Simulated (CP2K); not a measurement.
# C2H4PSi− (SMILES C#C[SiH-]P): AM1

Aim: the energy change on altering one bond length of C2H4PSi− at AM1, from 2 runs. 

The results are computed with CP2K 2026.2.

4 further runs of the same task are left out: 1 that didn't finish, 3 set aside as unsound or not needed.

## 1. The molecule

C2H4PSi−: 8 atoms, total charge -1, spin state singlet. As SMILES, `C#C[SiH-]P`. The coordinates come from a GFN2-xTB relaxation. This is one conformer, not always the lowest.

Bond lengths: C1–C2 1.206 Å, C2–Si3 1.878 Å, Si3–P4 2.245 Å, C1–H5 1.058 Å, Si3–H6 1.512 Å, P4–H7 1.379 Å, P4–H8 1.376 Å. Angles: C1–C2–Si3 167.8°, C2–Si3–P4 99.4°, C2–C1–H5 176.2°, C2–Si3–H6 96.8°, P4–Si3–H6 96.5°, Si3–P4–H7 92.5°, Si3–P4–H8 93.3°, H7–P4–H8 91.4°.

## 2. Energy and forces at AM1

Input file molecule.xyz:

```xyz
8

C      2.350720     0.195680     0.209290
C      1.196150     0.500450     0.037130
Si    -0.538310     0.836620    -0.598270
P     -1.623800    -0.864000     0.386810
H      3.353900    -0.057680     0.428220
H     -0.903790     1.888910     0.424600
H     -2.733640    -0.697690    -0.413770
H     -1.101230    -1.802290    -0.474020
```

Input file gas.inp:

```
&FORCE_EVAL
 METHOD QUICKSTEP
 &DFT
  CHARGE -1
  ! Quickstep
  &QS
   METHOD AM1
   EPS_DEFAULT 1.0E-10
   &SE
    &COULOMB
     CUTOFF [angstrom] 50
     RC_RANGE [angstrom] 0
    &END
    &EXCHANGE
     CUTOFF [angstrom] 50
     RC_RANGE [angstrom] 0
    &END
   &END
  &END
  ! cluster boundary conditions
  &POISSON
   PERIODIC NONE
   POISSON_SOLVER ANALYTIC
  &END
  &SCF
   SCF_GUESS ATOMIC
   EPS_SCF 1.0E-06
   MAX_SCF 150
   &DIAGONALIZATION
    ALGORITHM STANDARD
   &END
   &MIXING
    METHOD DIRECT_P_MIXING
    ALPHA 0.4
   &END
  &END
  &PRINT
   &MOMENTS
    PERIODIC F
    REFERENCE COM
    MAX_MOMENT 1
   &END
   &MO ON
    ENERGIES T
    OCCUPATION_NUMBERS T
    NDIGITS 6
    &EACH
     QS_SCF 0
    &END
    ADD_LAST NUMERIC
   &END
   &HIRSHFELD OFF
   &END
  &END
 &END
 &SUBSYS
  ! box in angstrom
  &CELL
   ABC 22.1 19.7 17
   PERIODIC NONE
  &END
  &TOPOLOGY
   COORD_FILE_NAME molecule.xyz
   COORD_FILE_FORMAT XYZ
   &CENTER_COORDINATES
   &END
  &END
 &END
 &PRINT
  &FORCES ON
  &END
 &END
&END

&GLOBAL
 PROJECT_NAME gas
 RUN_TYPE ENERGY_FORCE
 PRINT_LEVEL MEDIUM
&END
```

Started as:

```console
$ OMP_NUM_THREADS=1 cp2k.psmp -i gas.inp > gas.out 2>&1
```

The program printed:

```text
CP2K| version string:                                       CP2K version 2026.2
 CP2K| Input file name                                                   gas.inp

 GLOBAL| Basis set file name                                           BASIS_SET
 GLOBAL| Potential file name                                           POTENTIAL
 GLOBAL| Coordinate file name                                       molecule.xyz
 GLOBAL| Method name                                                        CP2K
 GLOBAL| Project name                                                        gas
 GLOBAL| Run type                                                   ENERGY_FORCE
 GLOBAL| FFT library                                                       FFTW3
 GLOBAL| Diagonalization library                                       ScaLAPACK
 GLOBAL| Global print level                                               MEDIUM
 GLOBAL| Total number of message passing processes                             1
 GLOBAL| Number of threads for this process                                    1
 GLOBAL| CPU model name                                                  UNKNOWN

 CELL| Volume [angstrom^3]:                                          7401.290000
 CELL| Vector a [angstrom]:      22.100     0.000     0.000   |a| =    22.100000
 CELL| Vector b [angstrom]:       0.000    19.700     0.000   |b| =    19.700000
 CELL| Vector c [angstrom]:       0.000     0.000    17.000   |c| =    17.000000
 CELL| Angle (b,c), alpha [degree]:                                    90.000000
 CELL| Angle (a,c), beta  [degree]:                                    90.000000
 CELL| Angle (a,b), gamma [degree]:                                    90.000000
 CELL| Numerically orthorhombic:                                             YES
 CELL| Periodicity                                                          NONE

 GENERATE|  Preliminary Number of Bonds generated:                             0
 GENERATE|  Achieved consistency in connectivity generation.

                                   2008 - 2015

 SEMIEMPIRICAL|                             Coulomb Integral cutoff/taper values
 SEMIEMPIRICAL| Cutoff [a.u.]                                             94.486
 SEMIEMPIRICAL| Taper  [a.u.]                                             94.486
 SEMIEMPIRICAL| Range  [a.u.]                                              0.000

 SEMIEMPIRICAL|                            Exchange Integral cutoff/taper values
 SEMIEMPIRICAL| Cutoff [a.u.]                                             94.486
 SEMIEMPIRICAL| Taper  [a.u.]                                             94.486
 SEMIEMPIRICAL| Range  [a.u.]                                              0.000

 ATOMIC KIND INFORMATION

  1. Atomic kind: C                                     Number of atoms:       2

     Orbital Basis Set                                             Carbon_STO-6G

       Number of orbital shell sets:                                           2
       Number of orbital shells:                                               2
       Number of primitive Cartesian functions:                               12
       Number of Cartesian basis functions:                                    4
       Number of spherical basis functions:                                    4
       Norm type:                                                              2

     AE Potential information for                                         Carbon
       Gaussian exponent of the core charge distribution:               3.373250
       Electronic configuration (s p d ...):                       2   2   0   0

  2. Atomic kind: Si                                    Number of atoms:       1

     Orbital Basis Set                                            Silicon_STO-6G

       Number of orbital shell sets:                                           2
       Number of orbital shells:                                               2
       Number of primitive Cartesian functions:                               12
       Number of Cartesian basis functions:                                    4
       Number of spherical basis functions:                                    4
       Norm type:                                                              2

     AE Potential information for                                        Silicon
       Gaussian exponent of the core charge distribution:               1.623245
       Electronic configuration (s p d ...):                       2   2   0   0

  3. Atomic kind: P                                     Number of atoms:       1

     Orbital Basis Set                                         Phosphorus_STO-6G

       Number of orbital shell sets:                                           2
       Number of orbital shells:                                               2
       Number of primitive Cartesian functions:                               12
       Number of Cartesian basis functions:                                    4
       Number of spherical basis functions:                                    4
       Norm type:                                                              2

     AE Potential information for                                     Phosphorus
       Gaussian exponent of the core charge distribution:               1.779993
       Electronic configuration (s p d ...):                       2   3   0   0

  4. Atomic kind: H                                     Number of atoms:       4

     Orbital Basis Set                                           Hydrogen_STO-6G

       Number of orbital shell sets:                                           1
       Number of orbital shells:                                               1
       Number of primitive Cartesian functions:                                6
       Number of Cartesian basis functions:                                    1
       Number of spherical basis functions:                                    1
       Norm type:                                                              2

     AE Potential information for                                       Hydrogen
       Gaussian exponent of the core charge distribution:              12.500000
       Electronic configuration (s p d ...):                       1   0   0   0

 MOLECULE KIND INFORMATION

 All atoms are their own molecule, skipping detailed information

 TOTAL NUMBERS AND MAXIMUM NUMBERS

  Total number of            - Atomic kinds:                                   4
                             - Atoms:                                          8
                             - Shell sets:                                    12
                             - Shells:                                        12
                             - Primitive Cartesian functions:                 72
                             - Cartesian basis functions:                     20
                             - Spherical basis functions:                     20

  Maximum angular momentum of the orbital basis functions:                     1

 MODULE QUICKSTEP: ATOMIC COORDINATES IN ANGSTROM

   Atom Kind Element         X             Y             Z       Z(eff)     Mass
      1    1 C     6     13.090590     10.002370      8.794315   4.0000  12.0107
      2    1 C     6     11.936020     10.307140      8.622155   4.0000  12.0107
      3    2 Si   14     10.201560     10.643310      7.986755   4.0000  28.0855
      4    3 P    15      9.116070      8.942690      8.971835   5.0000  30.9738
      5    4 H     1     14.093770      9.749010      9.013245   1.0000   1.0079
      6    4 H     1      9.836080     11.695600      9.009625   1.0000   1.0079
      7    4 H     1      8.006230      9.109000      8.171255   1.0000   1.0079
      8    4 H     1      9.638640      8.004400      8.111005   1.0000   1.0079

 SCF PARAMETERS         Density guess:                                    ATOMIC
                        --------------------------------------------------------
                        max_scf:                                             150
                        max_scf_history:                                       0
                        max_diis:                                              4
                        --------------------------------------------------------
                        eps_scf:                                        1.00E-06
                        eps_scf_history:                                0.00E+00
                        eps_diis:                                       1.00E-01
                        eps_eigval:                                     1.00E-05
                        --------------------------------------------------------
                        level_shift [a.u.]:                             0.000000
                        --------------------------------------------------------
                        Mixing method:                           DIRECT_P_MIXING
                        --------------------------------------------------------
                        No outer SCF

 PW_GRID| Information for grid number                                          1
 PW_GRID| Cutoff [a.u.]                                                      1.0
 PW_GRID| spherical cutoff:                                                   NO
 PW_GRID|   Bounds   1            -10       9                Points:          20
 PW_GRID|   Bounds   2             -9       8                Points:          18
 PW_GRID|   Bounds   3             -7       7                Points:          15
 PW_GRID| Volume element (a.u.^3)   9.249         Volume (a.u.^3)     49946.3813
 PW_GRID| Grid span                                                    FULLSPACE

 POISSON| Solver                                                        ANALYTIC
 POISSON| Periodicity                                                       NONE

 Extrapolation method: initial_guess

 Number of electrons:                                                         22
 Number of occupied orbitals:                                                 11
 Number of molecular orbitals:                                                11

 Number of orbital functions:                                                 20
 Number of independent orbital functions:                                     20

 SCF WAVEFUNCTION OPTIMIZATION

  Step     Update method      Time    Convergence         Total energy    Change
  ------------------------------------------------------------------------------
     1 P_Mix/Diag. 0.40E+00    0.0     0.92492518       -14.4358874143 -1.44E+01
     2 P_Mix/Diag. 0.40E+00    0.0     0.55445177       -15.9296332032 -1.49E+00
     3 P_Mix/Diag. 0.40E+00    0.0     0.33297027       -17.0698415787 -1.14E+00
     4 P_Mix/Diag. 0.40E+00    0.0     0.20018672       -17.8440349333 -7.74E-01
     5 P_Mix/Diag. 0.40E+00    0.0     0.12050536       -18.3419155960 -4.98E-01
     6 P_Mix/Diag. 0.40E+00    0.0     0.07266146       -18.6531417256 -3.11E-01
     7 DIIS/Diag.  0.37E-02    0.0     0.12245565       -18.8446611250 -1.92E-01
     8 P_Mix/Diag. 0.40E+00    0.0     0.00856004       -19.1413501139 -2.97E-01
     9 DIIS/Diag.  0.80E-03    0.0     0.01695963       -19.1413693874 -1.93E-05
    10 DIIS/Diag.  0.14E-02    0.0     0.00526783       -19.1414709115 -1.02E-04
    11 DIIS/Diag.  0.16E-02    0.0     0.00943211       -19.1414494738  2.14E-05
    12 DIIS/Diag.  0.22E-02    0.0     0.00387801       -19.1413958386  5.36E-05
    13 DIIS/Diag.  0.19E-02    0.0     0.03013592       -19.1414196063 -2.38E-05
    14 DIIS/Diag.  0.50E-04    0.0     0.00031439       -19.1415048294 -8.52E-05
    15 DIIS/Diag.  0.17E-04    0.0     0.00023591       -19.1415048641 -3.47E-08
    16 DIIS/Diag.  0.72E-05    0.0     0.00004735       -19.1415048735 -9.45E-09
    17 DIIS/Diag.  0.28E-05    0.0     0.00001931       -19.1415048751 -1.59E-09
    18 DIIS/Diag.  0.87E-06    0.0     0.00000714       -19.1415048753 -1.90E-10
    19 DIIS/Diag.  0.28E-06    0.0     0.00000145       -19.1415048753 -2.31E-11
    20 DIIS/Diag.  0.18E-06    0.0     0.00000073       -19.1415048753 -1.92E-12

  *** SCF run converged in    20 steps ***

  Core-core repulsion energy [eV]:                            964.81132178757423
  Core Hamiltonian energy [eV]:                              -816.03243503988904
  Two-electron integral energy [eV]:                        -1339.29144700464076
  Electronic energy [eV]:                                   -1485.67815854220930

  Total energy [eV]:                                         -520.86683675463519

  Atomic reference energy [eV]:                               522.49154137680853
  Heat of formation [kcal/mol]:                                37.46658162080477

 MO| EIGENVALUES AND OCCUPATION NUMBERS
 MO|
 MO|  Index      Eigenvalue [a.u.]        Eigenvalue [eV]             Occupation
 MO|      1              -1.026847             -27.941926               2.000000
 MO|      2              -0.622893             -16.949783               2.000000
 MO|      3              -0.563535             -15.334561               2.000000
 MO|      4              -0.371300             -10.103598               2.000000
 MO|      5              -0.310601              -8.451886               2.000000
 MO|      6              -0.273388              -7.439255               2.000000
 MO|      7              -0.261439              -7.114117               2.000000
 MO|      8              -0.246439              -6.705953               2.000000
 MO|      9              -0.234300              -6.375614               2.000000
 MO|     10              -0.194912              -5.303839               2.000000
 MO|     11              -0.087294              -2.375382               2.000000
 MO| Sum:                                                              22.000000
 MO| E(Fermi):           -0.087294 a.u.         -2.375382 eV

 POPULATION ANALYSIS

  # Atom   Element   Kind        Atomic population                    Net charge
       1      C         1                 4.386976                     -0.386976
       2      C         1                 4.281444                     -0.281444
       3      Si        2                 3.756990                      0.243010
       4      P         3                 5.687444                     -0.687444
       5      H         4                 0.830321                      0.169679
       6      H         4                 1.236697                     -0.236697
       7      H         4                 0.912482                      0.087518
       8      H         4                 0.907646                      0.092354
 # Total charge                          22.000000                     -1.000000

 SE_DIPOLE| Dipole type                                             non-periodic
 SE_DIPOLE| Moment [a.u.]          -0.40300270       0.53713057       0.30837385
 SE_DIPOLE| Moment [Debye]         -1.02433058       1.36524961       0.78380806
 SE_DIPOLE| Derivative [a.u.]       0.00000000       0.00000000       0.00000000

 ENERGY| Total FORCE_EVAL ( QS ) energy [hartree]            -19.141504875326696

 FORCES| Atomic forces [hartree/bohr]
 FORCES|   Atom     x               y               z               |f|
 FORCES|      1 -2.96703046E-03  2.82464223E-03  5.80483724E-03   7.10478775E-03
 FORCES|      2 -1.91065540E-02  5.57574923E-03 -2.96994238E-02   3.57519951E-02
 FORCES|      3  4.30935933E-02  1.26518084E-02  3.52481537E-02   5.70925422E-02
 FORCES|      4 -1.99663958E-02 -1.59868677E-02 -8.97562029E-03   2.71071699E-02
 FORCES|      5 -7.78917810E-04  2.82851414E-04 -2.47427606E-04   8.64834260E-04
 FORCES|      6 -2.01970201E-03 -6.35303778E-03 -1.34631314E-02   1.50231885E-02
 FORCES|      7  5.17975516E-04  7.49579752E-04  5.75911080E-03   5.83073971E-03
 FORCES|      8  1.22703125E-03  2.55274476E-04  5.57350134E-03   5.71267782E-03
 FORCES| Sum    -3.74700271E-16  6.93889390E-17  2.42861287E-17
 FORCES| Total atomic force                                       3.81844122E-16

 MEMORY| Estimated peak process memory [MiB]                                 138

 -------------------------------------------------------------------------------
 ----                             MULTIGRID INFO                            ----
 -------------------------------------------------------------------------------
 total grid count     :          1806              cutoff [a.u.]            1.00

 -------------------------------------------------------------------------------
 -                                                                             -
 -                                T I M I N G                                  -
 -                                                                             -
 -------------------------------------------------------------------------------
 SUBROUTINE                       CALLS  ASD         SELF TIME        TOTAL TIME
                                MAXIMUM       AVERAGE  MAXIMUM  AVERAGE  MAXIMUM
 CP2K                                 1  1.0    0.003    0.003    0.044    0.044
 qs_forces                            1  2.0    0.000    0.000    0.032    0.032
 qs_energies                          1  3.0    0.000    0.000    0.030    0.030
 scf_env_do_scf                       1  4.0    0.000    0.000    0.029    0.029
 scf_env_do_scf_inner_loop           20  5.0    0.001    0.001    0.029    0.029
 qs_scf_new_mos                      20  6.0    0.000    0.000    0.019    0.019
 calculate_dm_sparse                 20  7.0    0.000    0.000    0.011    0.011
 cp_dbcsr_plus_fm_fm_t               20  8.0    0.000    0.000    0.011    0.011
 dbcsr_multiply_generic              20  9.0    0.001    0.001    0.009    0.009
 rebuild_ks_matrix                   21  6.9    0.000    0.000    0.007    0.007
 build_se_fock_matrix                21  7.9    0.000    0.000    0.007    0.007
 qs_ks_update_qs_env                 20  6.0    0.000    0.000    0.007    0.007
 build_fock_matrix_coulomb           21  8.9    0.001    0.001    0.006    0.006
 qs_init_subsys                       1  2.0    0.001    0.001    0.005    0.005
 make_m2s                            40 10.0    0.000    0.000    0.004    0.004
 -------------------------------------------------------------------------------

 -------------------------------------------------------------------------------
```

Run time: 0.4 s. Hardware: 1 thread of Arm Neoverse N1, shared host; peak memory 0.14 GiB.

[end of part 1 of 2]
